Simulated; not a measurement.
CH3AlFN, SMILES N=[CH][AlH][F], an atomisation energy

Program: an electronic-structure code, Python API.

`ch3alfn.xyz`
```text
7

N    -0.83320    1.41540    0.33240
C     0.10630    0.69960    0.61740
Al    0.41020   -0.99260   -0.35460
F    -0.58530   -1.49840   -1.67220
H    -1.53950    1.20410   -0.44840
H     0.78640    1.00860    1.41300
H     1.71630   -1.90480    0.06660
```

Notebook, run cell by cell (the value of a cell's last expression is shown):

**Cell 1**
```python
from collections import Counter

import dft as az
```

**Cell 2**
```python
def single_point(molecule, charge=0, unpaired=0):
    calc = molecule.calculation().basis(gaussian='6-31G*').functional('CAM-B3LYP')
    if charge:
        calc = calc.charge(charge)
    if unpaired:
        calc = calc.spin('collinear', total=unpaired)
    return calc.run(threads=1).report['free_energy_ev']
```

**Cell 3**
```python
system = az.Crystal.molecule_from_extxyz('ch3alfn.xyz')

unpaired = {'N': 3, 'C': 2, 'Al': 1, 'F': 1, 'H': 1}
counts = Counter(site.symbol for site in system.cartesian_sites)
atom_energy = {s: single_point(az.Crystal.molecule().atom(s, (0, 0, 0)), 0, unpaired[s]) for s in counts}
whole = single_point(system, 0, 0)
for s, e in atom_energy.items():
    print(f'{s:2s} x{counts[s]}  {e:14.5f} eV')
print(f'CH3AlFN: {whole:.5f} eV')
split = sum(counts[s] * e for s, e in atom_energy.items()) - whole
print(f'atomisation energy (no zero-point term): {split:.3f} eV, {split / sum(counts.values()):.3f} eV an atom')
```
Output:
```text
N  x1     -1484.73526 eV
C  x1     -1029.23364 eV
Al x1     -6594.63503 eV
F  x1     -2712.74271 eV
H  x3       -13.51936 eV
CH3AlFN: -11887.52804 eV
atomisation energy (no zero-point term): 25.623 eV, 3.660 eV an atom
```

25.623 eV from the electronic energies, without the zero-point term.

Caveats:
- Total energies depend on the basis set; only differences at equal settings carry meaning.
- The geometry is a force-field or estimated start, not a minimum of this method, and the basis set is short of its limit. All parts are taken at fixed geometry, without zero-point energy.
- Finished in 4.8 s on 1 thread of Intel(R) Xeon(R) Platinum 8259CL CPU @ 2.50GHz (Skylake/Cascade Lake), with other jobs on the host, peak memory 0.2 GiB.

(Lines on the test bed's own set-up are left out of the output.)
